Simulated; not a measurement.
# Li3Dy: what a guessed cell relaxes into

Where does this trial cell of Li3Dy go when cell and atoms are let free?

Method: DFT PBE, scalar-relativistic, plane waves, PAW; 4f electrons in the core of a trivalent norm-conserving potential.

**1. The structure to begin with**

It takes space group Pm-3m (No. 221, cubic). Conventional cell: a = 4.069 Å, b = 4.069 Å, c = 4.069 Å, α = 90.00°, β = 90.00°, γ = 90.00°. Around Li (site symmetry 4/mmm) lie 2 Dy at 2.03 Å. Dy (site symmetry m-3m) has 6 Li at 2.03 Å in its first shell of neighbours.

Structure file:

```
CELL_PARAMETERS angstrom
4.06875 0.00000 0.00000
0.00000 4.06875 0.00000
0.00000 0.00000 4.06875
ATOMIC_POSITIONS crystal
Li 0.50000 0.00000 0.00000
Li 0.00000 0.50000 0.00000
Li 0.00000 0.00000 0.50000
Dy 0.00000 0.00000 0.00000
```

A structure generator made this guess: random cell by space group and Wyckoff sites (Pm-3m, No. 221). The dimensions are guesses.

**2. The guess as it stands, on a coarse mesh**

Contents of input.yaml:

```yaml
crystal:
  lattice:
    - [4.06874617, 0.0, 0.0]
    - [0.0, 4.06874617, 0.0]
    - [0.0, 0.0, 4.06874617]
  atoms:
    - { symbol: Li, position: [0.5, 0.0, 0.0] }
    - { symbol: Li, position: [0.0, 0.5, 0.0] }
    - { symbol: Li, position: [0.0, 0.0, 0.5] }
    - { symbol: Dy, position: [0.0, 0.0, 0.0] }
basis:
  ecutwfc: 630
kpoints:
  mp_grid: { grid: [4, 4, 4] }
hamiltonian:
  xc: pbe
  pseudopotentials:
    kind: paw
    paw: { Dy: "pseudopotentials/pbe/nc/lanthanide_3plus/Dy.nc.paw" }
scf:
  occupations: { method: gaussian, width: 0.1 }
  lower_state_search: "off"
output:
  forces: true
  stress: true
  eigenvalues: true
```

Run with:

```
$ dft run input.yaml --threads 1 --pin off --max-ram 2560MiB --backend cpu --events-out ev --progress --plain --runs-dir out
```

What it wrote (excerpt; [...] marks lines left out):

```text
Warning: RAYON_NUM_THREADS=1 ignored (pool sized by the plan → 1); use --threads N
Dy: read from a norm-conserving record beside PAW files; such a site has no one-centre terms, and under a hybrid no exact exchange with its core (scaled_semilocal), whatever hamiltonian.pseudopotentials.frozen_core_exchange says
[...]
Pseudopotentials: kind: paw
Pseudopotential: Li, paw, valence charge 3, recommended cutoff 420 eV (normal), Li.paw
Pseudopotential: Dy, nc, valence charge 11, recommended cutoff 625.861884 eV (normal), <dir>
Functional definition: PBE
[...]
Crystal: 4 atoms, lattice volume = 67.357 Å³
Basis set: ecut = 630 eV, 2469 PW (Γ), exchange–correlation on 72×72×72 points (8 copies of the dense FFT grid, shifted against one another)
Bands: 14, of which v1, the nominal top of the filled ones, is band 10 counted from 1 (9 counted from 0)
Symmetry: 48 space group operations
Space group: Pm-3m (ITA 221), of the structure as read, at distance tolerance 4.1e-5 Å
k-points: 10 of 64
[...]
SCF iter   1: F=—  HF=-1783.902693 eV  |F-HF|=—  |Δ(HF+E_count)|=         —  Δρ=3.30e-2  dr2=1.33e0  ethr=3.10e-3  ⟨swp⟩=6.2  Hψ=836  notcnv=0
[...]
SCF iter   9: F=-1783.326859 eV  HF=-1783.326859 eV  |F-HF|=2.57e-9  |Δ(HF+E_count)|=   5.68e-9  Δρ=2.53e-6  dr2=7.97e-9  ethr=5.00e-10  ⟨swp⟩=4.8  Hψ=460  notcnv=0
[...]
SCF converged after 9 iterations
Free energy (F): -1783.326859 eV
[...]
E sigma→0 (E₀):  -1783.315975 eV
Entropy (-TS):   -0.021769 eV (-5.442 meV/atom)
Fermi energy:    6.323194 eV
[...]
--- Forces (eV/Å), atoms counted from 1 ---
  atom   1  Li     0.00000000    -0.00000000    -0.00000000
  atom   2  Li     0.00000000    -0.00000000     0.00000000
  atom   3  Li     0.00000000     0.00000000    -0.00000000
  atom   4  Dy     0.00000000     0.00000000     0.00000000
[...]
--- Stress (GPa, compression-positive) ---
       27.735822       0.000000       0.000000
        0.000000      27.735822       0.000000
        0.000000       0.000000      27.735822
  P = ⅓ Tr σ = 27.7358 GPa (277.358 kbar)
--- Band table (eV; the first three rows and the last of 10) ---
  k-point 0: bands = ["-43.3460", "-42.3283", "-42.3283", "-41.3950", "-18.6255", "-18.6255", "-18.6255", "2.5168", "7.2778", "7.2778", "7.7142", "7.7142", "7.7142", "9.1715"]
[...]
```

Run time: 1.7 s. Hardware: 1 thread of Intel Xeon at 2.70GHz, shared host; peak memory 0.32 GiB.

From the probe: pressure 27.7 GPa, largest force 0.00 eV/Å, gap on this mesh none (metal). A guess like this is first relaxed loosely on the coarse mesh.

**3. A loose first relaxation**

Edit input.yaml of step 2 so:

```diff
@@ -26 +26,6 @@
   eigenvalues: true
+relax:
+  adjacent_minimum: "off"
+  f_tol: 0.04
+  max_steps: 70
+  cell: { stress_tol: 0.4 }
```

Run with:

```
$ dft run input.yaml --threads 1 --pin off --max-ram 2560MiB --backend cpu --events-out ev --progress --plain --runs-dir out
```

What it wrote:

```text
Warning: RAYON_NUM_THREADS=1 ignored (pool sized by the plan → 1); use --threads N
Dy: read from a norm-conserving record beside PAW files; such a site has no one-centre terms, and under a hybrid no exact exchange with its core (scaled_semilocal), whatever hamiltonian.pseudopotentials.frozen_core_exchange says
Engine: dft, x86_64-unknown-linux-gnu
[... 4 set-up lines as earlier in the session ...]
  parameter kappa = 0.804
  parameter beta = 0.06672455060314922
  exchange = pbe_x(kappa = kappa, mu = beta*pi^2/3)
  correlation = pbe_c(beta = beta)
Crystal: 4 atoms, lattice volume = 67.357 Å³
Basis set: ecut = 630 eV, 2469 PW (Γ), exchange–correlation on 72×72×72 points (8 copies of the dense FFT grid, shifted against one another)
Bands: 14, of which v1, the nominal top of the filled ones, is band 10 counted from 1 (9 counted from 0)
[... 2 set-up lines as earlier in the session ...]
k-points: 10 of 64
Non-local potential: Li, projectors of the file, l = 0: 3, l = 1: 2, l = 2: 1
Non-local potential: Dy, projectors of the file, l = 0: 2, l = 1: 2, l = 2: 2, l = 3: 1
PAW form: soft (Blöchl's): semilocal exchange-correlation on the pseudo side does not see the compensation charge
PAW one-centre angular grid: Li, 110 points (default); XC on 64 Gauss nodes
Initial density: superposition of atomic densities (chi_scale 0.1, normalization cell, long waves kept (reshape's long-wave potential 0.00 eV rms))
Initial wavefunctions: pseudopotential atomic-orbital guess
Functional: x = pbe(κ = 0.804, μ = 0.2195149727645171), c = pbe(β = 0.06672455060314922)
SCF iter   1: F=—  HF=-1783.902693 eV  |F-HF|=—  |Δ(HF+E_count)|=         —  Δρ=3.30e-2  dr2=1.33e0  ethr=3.10e-3  ⟨swp⟩=6.2  Hψ=836  notcnv=0
preconditioner: auto → Resta (q_TF=auto, 2.228 Å⁻¹)  ε∞=24.4  [insulator: Δε(μ)=0.154 eV  Ē_g=2.289 eV  σ=0.100 eV  W_gap=0.72  n_scr=18 (ndim 8)  ℏωp=11.1 eV  f_vac=0.000  D(μ)=3.64/eV (n_scr^D=32)  ε∞_Penn≈24.4]
SCF iter   2: F=—  HF=-1783.426989 eV  |F-HF|=—  |Δ(HF+E_count)|=   4.76e-1  Δρ=1.92e-2  dr2=4.21e-1  ethr=3.10e-3  ⟨swp⟩=2.7  Hψ=283  notcnv=0  defer=1
preconditioner: auto → Kerker (q_TF=auto, 2.228 Å⁻¹)  [metal: Δε(μ)=0.134 eV  Ē_g=2.346 eV  σ=0.100 eV  W_gap=0.48  n_scr=18 (ndim 8)  ℏωp=11.1 eV  f_vac=0.000  D(μ)=4.73/eV (n_scr^D=56)]
SCF iter   3: F=—  HF=-1783.321702 eV  |F-HF|=—  |Δ(HF+E_count)|=   1.05e-1  Δρ=5.81e-3  dr2=2.23e-2  ethr=2.11e-3  ⟨swp⟩=2.9  Hψ=236  notcnv=0  defer=1
SCF iter   4: F=—  HF=-1783.327444 eV  |F-HF|=—  |Δ(HF+E_count)|=   5.74e-3  Δρ=1.72e-3  dr2=7.01e-3  ethr=1.11e-4  ⟨swp⟩=2.8  Hψ=277  notcnv=0  defer=1
SCF iter   5: F=—  HF=-1783.326734 eV  |F-HF|=—  |Δ(HF+E_count)|=   7.10e-4  Δρ=6.43e-4  dr2=3.87e-4  ethr=3.51e-5  ⟨swp⟩=2.2  Hψ=177  notcnv=0  defer=1
SCF iter   6: F=—  HF=-1783.326941 eV  |F-HF|=—  |Δ(HF+E_count)|=   2.07e-4  Δρ=1.68e-4  dr2=2.99e-5  ethr=1.93e-6  ⟨swp⟩=2.8  Hψ=230  notcnv=0  defer=1
SCF iter   7: F=—  HF=-1783.326859 eV  |F-HF|=—  |Δ(HF+E_count)|=   8.20e-5  Δρ=3.36e-5  dr2=6.18e-7  ethr=1.50e-7  ⟨swp⟩=3.1  Hψ=277  notcnv=0  defer=1
SCF iter   8: F=—  HF=-1783.326859 eV  |F-HF|=—  |Δ(HF+E_count)|=   6.62e-7  Δρ=9.18e-6  dr2=1.39e-7  ethr=5.00e-10  ⟨swp⟩=9.1  Hψ=802  notcnv=0
SCF iter   9: F=-1783.326859 eV  HF=-1783.326859 eV  |F-HF|=2.57e-9  |Δ(HF+E_count)|=   5.68e-9  Δρ=2.53e-6  dr2=7.97e-9  ethr=5.00e-10  ⟨swp⟩=4.8  Hψ=460  notcnv=0
SCF 1 converged in 9 iterations: F = -1783.326859 eV  dr2 = 7.97e-9
relax step   1: F+E_penalty+E_count = -1783.32685945 eV  Δ(F+E_penalty+E_count) = +0.000e0 eV  max|allowed force component| = 2.152e-30 eV/Å  Δτ_max = 0.0000 Å  P = +27.736 GPa  Ω = 67.357 Å³  (9 SCF iters, dr2 threshold 1.00e-7 eV, accepted)
Crystal: 4 atoms, lattice volume = 77.696 Å³
Basis set: ecut = 630 eV, 2801 PW (Γ), exchange–correlation on 72×72×72 points (8 copies of the dense FFT grid, shifted against one another)
Initial density: handed on by an earlier stage of this run
Initial wavefunctions: those handed on with the density
iter 1 solved again at ethr=2.17e-4 eV; its pass at ethr=3.10e-3 eV (dr2=4.35e-2 eV) is discarded
SCF iter   1: F=—  HF=-1784.876893 eV  |F-HF|=—  |Δ(HF+E_count)|=         —  Δρ=6.81e-3  dr2=4.33e-2  ethr=2.17e-4  ⟨swp⟩=1.9  Hψ=1024  notcnv=0
preconditioner: auto → LDOS  [insulator: Δε(μ)=0.109 eV  Ē_g=2.260 eV  σ=0.100 eV  W_gap=0.54  n_scr=18 (ndim 8)  ℏωp=10.3 eV  f_vac=0.016  D(μ)=3.33/eV (n_scr^D=26)  ε∞_Penn≈21.9  β→1.0]
SCF iter   2: F=—  HF=-1784.866796 eV  |F-HF|=—  |Δ(HF+E_count)|=   1.01e-2  Δρ=2.72e-3  dr2=3.21e-3  ethr=2.16e-4  ⟨swp⟩=2.5  Hψ=216  notcnv=0
preconditioner: auto → Kerker (q_TF=auto, 2.176 Å⁻¹)  [metal: Δε(μ)=0.101 eV  Ē_g=2.224 eV  σ=0.100 eV  W_gap=0.50  n_scr=18 (ndim 8)  ℏωp=10.3 eV  f_vac=0.004  D(μ)=2.95/eV (n_scr^D=26)  β→0.5]
SCF iter   3: F=—  HF=-1784.870037 eV  |F-HF|=—  |Δ(HF+E_count)|=   3.24e-3  Δρ=9.41e-4  dr2=3.64e-4  ethr=1.61e-5  ⟨swp⟩=2.2  Hψ=221  notcnv=0
SCF iter   4: F=—  HF=-1784.870578 eV  |F-HF|=—  |Δ(HF+E_count)|=   5.41e-4  Δρ=1.36e-4  dr2=3.34e-5  ethr=1.82e-6  ⟨swp⟩=3.1  Hψ=255  notcnv=0
SCF iter   5: F=—  HF=-1784.870581 eV  |F-HF|=—  |Δ(HF+E_count)|=   2.61e-6  Δρ=4.53e-5  dr2=2.49e-6  ethr=1.67e-7  ⟨swp⟩=2.3  Hψ=203  notcnv=0
SCF iter   6: F=-1784.870583 eV  HF=-1784.870582 eV  |F-HF|=2.10e-7  |Δ(HF+E_count)|=   1.86e-6  Δρ=9.17e-6  dr2=7.80e-8  ethr=2.00e-9  ⟨swp⟩=8.4  Hψ=801  notcnv=0
SCF 2 converged in 6 iterations: F = -1784.870583 eV  dr2 = 7.80e-8
relax step   2: F+E_penalty+E_count = -1784.87058262 eV  Δ(F+E_penalty+E_count) = -1.544e0 eV  max|allowed force component| = 6.903e-31 eV/Å  Δτ_max = 0.0000 Å  P = +21.134 GPa  Ω = 77.696 Å³  energy of the carried Pulay correction = -2.589e-3 eV  (6 SCF iters, dr2 threshold 4.00e-7 eV, accepted)
Crystal: 4 atoms, lattice volume = 89.042 Å³
Basis set: ecut = 630 eV, 3191 PW (Γ), exchange–correlation on 72×72×72 points (8 copies of the dense FFT grid, shifted against one another)
iter 1 solved again at ethr=3.64e-4 eV; its pass at ethr=3.10e-3 eV (dr2=7.28e-2 eV) is discarded
SCF iter   1: F=—  HF=-1786.136938 eV  |F-HF|=—  |Δ(HF+E_count)|=         —  Δρ=6.61e-3  dr2=7.30e-2  ethr=3.64e-4  ⟨swp⟩=1.6  Hψ=1104  notcnv=0
preconditioner: auto → LDOS  [metal: Δε(μ)=0.027 eV  Ē_g=2.076 eV  σ=0.100 eV  W_gap=0.15  n_scr=18 (ndim 8)  ℏωp=9.6 eV  f_vac=0.023  D(μ)=5.81/eV (n_scr^D=56)  β→1.0]
SCF iter   2: F=—  HF=-1786.118728 eV  |F-HF|=—  |Δ(HF+E_count)|=   1.82e-2  Δρ=3.47e-3  dr2=1.13e-2  ethr=3.64e-4  ⟨swp⟩=2.4  Hψ=208  notcnv=0
SCF iter   3: F=—  HF=-1786.125852 eV  |F-HF|=—  |Δ(HF+E_count)|=   7.12e-3  Δρ=9.07e-4  dr2=7.45e-4  ethr=5.64e-5  ⟨swp⟩=2.2  Hψ=208  notcnv=0
SCF iter   4: F=—  HF=-1786.126200 eV  |F-HF|=—  |Δ(HF+E_count)|=   3.48e-4  Δρ=1.96e-4  dr2=2.53e-5  ethr=3.73e-6  ⟨swp⟩=3.0  Hψ=262  notcnv=0
SCF iter   5: F=—  HF=-1786.126169 eV  |F-HF|=—  |Δ(HF+E_count)|=   3.06e-5  Δρ=9.88e-5  dr2=5.19e-6  ethr=1.27e-7  ⟨swp⟩=2.0  Hψ=238  notcnv=0
SCF iter   6: F=-1786.126174 eV  HF=-1786.126174 eV  |F-HF|=1.79e-7  |Δ(HF+E_count)|=   4.45e-6  Δρ=2.04e-5  dr2=1.39e-7  ethr=2.00e-9  ⟨swp⟩=6.6  Hψ=907  notcnv=0
SCF 3 converged in 6 iterations: F = -1786.126174 eV  dr2 = 1.39e-7
relax step   3: F+E_penalty+E_count = -1786.12617406 eV  Δ(F+E_penalty+E_count) = -1.256e0 eV  max|allowed force component| = 6.245e-31 eV/Å  Δτ_max = 0.0000 Å  P = +14.772 GPa  Ω = 89.042 Å³  energy of the carried Pulay correction = -5.040e-3 eV  (6 SCF iters, dr2 threshold 4.00e-7 eV, accepted)
[... from here on, the SCF cycles and remarks between the steps are left out ...]
relax step   4: F+E_penalty+E_count = -1787.06646389 eV  Δ(F+E_penalty+E_count) = -9.403e-1 eV  max|allowed force component| = 8.957e-31 eV/Å  Δτ_max = 0.0000 Å  P = +9.883 GPa  Ω = 101.442 Å³  energy of the carried Pulay correction = -7.349e-3 eV  (6 SCF iters, dr2 threshold 4.00e-7 eV, accepted)
relax step   5: F+E_penalty+E_count = -1787.72573178 eV  Δ(F+E_penalty+E_count) = -6.593e-1 eV  max|allowed force component| = 1.537e-30 eV/Å  Δτ_max = 0.0000 Å  P = +6.001 GPa  Ω = 114.944 Å³  energy of the carried Pulay correction = -9.518e-3 eV  (5 SCF iters, dr2 threshold 4.00e-7 eV, accepted)
relax step   6: F+E_penalty+E_count = -1788.12495716 eV  Δ(F+E_penalty+E_count) = -3.992e-1 eV  max|allowed force component| = 1.397e-30 eV/Å  Δτ_max = 0.0000 Å  P = +2.966 GPa  Ω = 129.593 Å³  energy of the carried Pulay correction = -1.155e-2 eV  (5 SCF iters, dr2 threshold 4.00e-7 eV, accepted)
relax step   7: F+E_penalty+E_count = -1788.30308723 eV  Δ(F+E_penalty+E_count) = -1.781e-1 eV  max|allowed force component| = 3.907e-30 eV/Å  Δτ_max = 0.0000 Å  P = +0.746 GPa  Ω = 145.859 Å³  energy of the carried Pulay correction = -1.350e-2 eV  (6 SCF iters, dr2 threshold 4.00e-7 eV, accepted)
relax step   8: F+E_penalty+E_count = -1788.31923886 eV  Δ(F+E_penalty+E_count) = -1.615e-2 eV  max|allowed force component| = 1.730e-30 eV/Å  Δτ_max = 0.0000 Å  P = +0.034 GPa  Ω = 152.988 Å³  energy of the carried Pulay correction = -1.427e-2 eV  (5 SCF iters, dr2 threshold 4.00e-7 eV, accepted)
relax step   9: F+E_penalty+E_count = -1789.04729632 eV  Δ(F+E_penalty+E_count) = -7.281e-1 eV  max|allowed force component| = 8.885e-31 eV/Å  Δτ_max = 0.0000 Å  P = +2.913 GPa  Ω = 152.988 Å³  stress off target by 2.91e0 GPa  SCF on the basis re-selected at this cell (its energy is not comparable with the rows above)  (7 SCF iters)
relax step  10: F+E_penalty+E_count = -1789.31390929 eV  Δ(F+E_penalty+E_count) = -2.666e-1 eV  max|allowed force component| = 5.884e-30 eV/Å  Δτ_max = 0.0000 Å  P = +1.934 GPa  Ω = 171.119 Å³  energy of the carried Pulay correction = -4.076e-3 eV  (6 SCF iters, dr2 threshold 4.00e-7 eV, accepted)
relax step  11: F+E_penalty+E_count = -1789.49488269 eV  Δ(F+E_penalty+E_count) = -1.810e-1 eV  max|allowed force component| = 9.111e-31 eV/Å  Δτ_max = 0.0000 Å  P = +1.240 GPa  Ω = 190.123 Å³  energy of the carried Pulay correction = -9.013e-3 eV  (7 SCF iters, dr2 threshold 4.00e-7 eV, accepted)
relax step  12: F+E_penalty+E_count = -1789.60698857 eV  Δ(F+E_penalty+E_count) = -1.121e-1 eV  max|allowed force component| = 8.226e-30 eV/Å  Δτ_max = 0.0000 Å  P = +0.594 GPa  Ω = 210.484 Å³  energy of the carried Pulay correction = -1.346e-2 eV  (7 SCF iters, dr2 threshold 4.00e-7 eV, accepted)
relax step  13: F+E_penalty+E_count = -1789.63940262 eV  Δ(F+E_penalty+E_count) = -3.241e-2 eV  max|allowed force component| = 2.597e-30 eV/Å  Δτ_max = 0.0000 Å  P = -0.036 GPa  Ω = 232.250 Å³  energy of the carried Pulay correction = -1.749e-2 eV  (7 SCF iters, dr2 threshold 4.00e-7 eV, accepted)
Basis set: ecut = 630 eV, 8385 PW (Γ), exchange–correlation on 108×108×108 points (8 copies of the dense FFT grid, shifted against one another)
iter 1 solved again at ethr=3.64e-6 eV; its pass at ethr=3.10e-3 eV (dr2=7.28e-4 eV) is discarded
SCF iter   1: F=—  HF=-1789.731168 eV  |F-HF|=—  |Δ(HF+E_count)|=         —  Δρ=1.46e-3  dr2=5.89e-4  ethr=3.64e-6  ⟨swp⟩=4.2  Hψ=1353  notcnv=0
preconditioner: auto → LDOS  [metal: Δε(μ)=0.023 eV  Ē_g=1.312 eV  σ=0.100 eV  W_gap=0.13  n_scr=26 (ndim 8)  ℏωp=6.0 eV  f_vac=0.082  D(μ)=10.77/eV (n_scr^D=92)  β→1.0]
SCF iter   2: F=—  HF=-1789.736216 eV  |F-HF|=—  |Δ(HF+E_count)|=   5.05e-3  Δρ=1.47e-4  dr2=2.90e-5  ethr=2.94e-6  ⟨swp⟩=2.0  Hψ=204  notcnv=0
SCF iter   3: F=—  HF=-1789.736221 eV  |F-HF|=—  |Δ(HF+E_count)|=   4.58e-6  Δρ=6.25e-5  dr2=8.74e-6  ethr=1.45e-7  ⟨swp⟩=3.2  Hψ=267  notcnv=0
SCF iter   4: F=—  HF=-1789.736223 eV  |F-HF|=—  |Δ(HF+E_count)|=   1.93e-6  Δρ=4.48e-5  dr2=4.12e-6  ethr=4.37e-8  ⟨swp⟩=1.4  Hψ=150  notcnv=0
SCF iter   5: F=—  HF=-1789.736223 eV  |F-HF|=—  |Δ(HF+E_count)|=   6.03e-7  Δρ=6.97e-6  dr2=1.00e-7  ethr=2.06e-8  ⟨swp⟩=2.2  Hψ=218  notcnv=0
SCF iter   6: F=—  HF=-1789.736280 eV  |F-HF|=—  |Δ(HF+E_count)|=   5.65e-5  Δρ=1.50e-6  dr2=1.14e-8  ethr=5.00e-10  ⟨swp⟩=3.2  Hψ=269  notcnv=0
SCF iter   7: F=-1789.736280 eV  HF=-1789.736280 eV  |F-HF|=8.59e-11  |Δ(HF+E_count)|=   1.65e-9  Δρ=3.04e-7  dr2=8.64e-10  ethr=1.28e-11  ⟨swp⟩=7.3  Hψ=734  notcnv=0
SCF 14 converged in 7 iterations: F = -1789.736280 eV  dr2 = 8.64e-10
relax step  14: F+E_penalty+E_count = -1789.73628000 eV  Δ(F+E_penalty+E_count) = -9.688e-2 eV  max|allowed force component| = 3.632e-30 eV/Å  Δτ_max = 0.0000 Å  P = +0.399 GPa  Ω = 232.250 Å³  stress off target by 3.99e-1 GPa  SCF on the basis re-selected at this cell (its energy is not comparable with the rows above)  (7 SCF iters)
basis re-selected at this cell: Δ(F+E_penalty+E_count) = -9.688e-2 eV, ΔP = +0.434 GPa vs the last step (what re-selecting the basis moved, of the pressure what is left beyond the Pulay correction that the steps carried, after the strain that the cell walked since its last selection, with what the two solves' SCF thresholds leave and, on support functions, any second-order correction that the steps lacked; it is no measure of the basis error at this ecutwfc). The dense FFT grid was sized anew with the basis: this SCF ran on 54×54×54 points, the steps before it on 45×45×45, so part of this shift can come from that change (see relax.cell in the input reference). This SCF's stress stands 3.99e-1 GPa from its target on what of the cell is left free (relax.cell.stress_tol is 4.00e-1 GPa) and its largest allowed force component is 3.63e-30 eV/Å (relax.f_tol is 4.00e-2 eV/Å): within both
SCF converged after 7 iterations
Free energy (F): -1789.736280 eV
Harris-Foulkes:  -1789.736280 eV  (|F-HF|=8.59e-11)
Internal energy: -1789.682720 eV  (E = F + TS)
E sigma→0 (E₀):  -1789.709500 eV
Entropy (-TS):   -0.053560 eV (-13.390 meV/atom)
Fermi energy:    -0.164964 eV
--- Per-component energies (eV) ---
  E_band       = -540.303594
  E_kinetic    = 346.011018
  E_local      = -1707.138358  (includes V_loc(G=0)·N_el)
  E_nonlocal   = -75.772972
  E_hartree    = 582.977708
  E_xc         = -321.877437
  E_vxc        = -231.660919  (∫ρ·V_xc dr)
  E_paw        = -62.934842  (= ΣΔE_a)
  E_vpaw       = -37.696578  (= ΣTr[D̂ρ^β])
  E_aug_tail   = -0.000126  (compensation charges beyond the density's cutoff)
  E_ewald      = -550.947710
  E_smearing   = -0.053560  (= −TS)
  E_closure    = 0.000000  (closes the sum)
  Σ components = -1789.736280   (vs F -1789.736280, Δ=0.00e0)
--- Forces (eV/Å), atoms counted from 1 ---
  atom   1  Li    -0.00000000     0.00000000     0.00000000
  atom   2  Li     0.00000000    -0.00000000     0.00000000
  atom   3  Li    -0.00000000     0.00000000     0.00000000
  atom   4  Dy    -0.00000000     0.00000000     0.00000000
  max |Σ_I F_I| component: 4.77e-30 eV/Å
--- Stress (GPa, compression-positive) ---
        0.398878       0.000000      -0.000000
        0.000000       0.398878       0.000000
       -0.000000       0.000000       0.398878
  P = ⅓ Tr σ = 0.3989 GPa (3.989 kbar)
--- Band table (eV; the first three rows and the last of 10) ---
  k-point 0: bands = ["-49.1743", "-47.6848", "-47.6848", "-47.6847", "-24.9196", "-24.9196", "-24.9196", "-2.9136", "-0.2497", "-0.2497", "0.7238", "0.7238", "0.7238", "0.8695"]
  k-point 1: bands = ["-49.1743", "-47.6849", "-47.6848", "-47.6847", "-24.9196", "-24.9196", "-24.9192", "-2.7613", "-0.4277", "-0.2065", "0.1598", "0.5130", "0.5130", "0.8816"]
  k-point 2: bands = ["-49.1742", "-47.6849", "-47.6848", "-47.6847", "-24.9196", "-24.9196", "-24.9189", "-2.5550", "-0.8394", "-0.1601", "-0.0144", "0.3951", "0.3951", "0.8938"]
  k-point 9: bands = ["-49.1741", "-47.6849", "-47.6849", "-47.6849", "-24.9187", "-24.9187", "-24.9187", "-1.9440", "-0.2467", "-0.2467", "-0.2467", "0.1223", "0.1223", "0.2060"]
--- Relaxed structure (12 steps of the walk, 12 accepted, 2 SCFs on fresh bases) ---
  F+E_penalty+E_count = -1789.73628000 eV   max|allowed force component| = 3.632e-30 eV/Å   (the final SCF, on the basis selected at the relaxed cell)
  cell:  # Å, volume = 232.2498 Å³
    - [6.146837926384795, 4.087585689259367e-33, 2.0543252740130518e-33]
    - [3.4456090411302885e-33, 6.146837926384795, -1.2839532962581572e-34]
    - [2.054325274013051e-33, -1.2839532962581572e-34, 6.146837926384795]
  atoms:
    - { symbol: Li, position: [0.5, 1.3795369120041617e-37, -1.1556330149158243e-37] }
    - { symbol: Li, position: [-1.4638018185072164e-37, 0.5, 6.933798091814238e-38] }
    - { symbol: Li, position: [1.6178862215259696e-37, -5.400176775497878e-37, 0.5] }
    - { symbol: Dy, position: [1.1171119144232763e-36, -1.1315573356410702e-38, 7.704220072044636e-39] }
```

Run time: 38 s. Hardware: 1 thread of Intel Xeon at 2.70GHz, shared host; peak memory 0.51 GiB.

The steps of the relaxation:

| step | E - E(step 1) (eV/cell) | largest force component (eV/Å) | pressure (GPa) | volume (Å³) |
| --- | --- | --- | --- | --- |
| 1 | 0.0000 | 0.0000 | 27.74 | 67.36 |
| 2 | -1.5437 | 0.0000 | 21.13 | 77.70 |
| 3 | -2.7993 | 0.0000 | 14.77 | 89.04 |
| 4 | -3.7396 | 0.0000 | 9.88 | 101.44 |
| 5 | -4.3989 | 0.0000 | 6.00 | 114.94 |
| 6 | -4.7981 | 0.0000 | 2.97 | 129.59 |
| 7 | -4.9762 | 0.0000 | 0.75 | 145.86 |
| 8 | -4.9924 | 0.0000 | 0.03 | 152.99 |
| 9 | -5.7204 | 0.0000 | 2.91 | 152.99 |
| 10 | -5.9870 | 0.0000 | 1.93 | 171.12 |
| 11 | -6.1680 | 0.0000 | 1.24 | 190.12 |
| 12 | -6.2801 | 0.0000 | 0.59 | 210.48 |
| 13 | -6.3125 | 0.0000 | -0.04 | 232.25 |
| 14 | -6.4094 | 0.0000 | 0.40 | 232.25 |

Step 1 is the start. Steps 9, 14 each repeat the geometry before them on a plane-wave basis chosen anew, so the energy can jump there without any move.

|  | before | after | change |
| --- | --- | --- | --- |
| a (Å) | 4.069 | 6.147 | +51.1 % |
| b (Å) | 4.069 | 6.147 | +51.1 % |
| c (Å) | 4.069 | 6.147 | +51.1 % |
| volume (Å³/atom) | 16.84 | 58.06 | +244.8 % |
| shortest distance (Å) | 2.034 | 3.073 | +51.1 % |
| space group (0.01 Å) | Pm-3m | Pm-3m | same |

Forces and stress were held to the start's 48 operations: a distortion of lower symmetry was not tested.

[end of part 1 of 2]
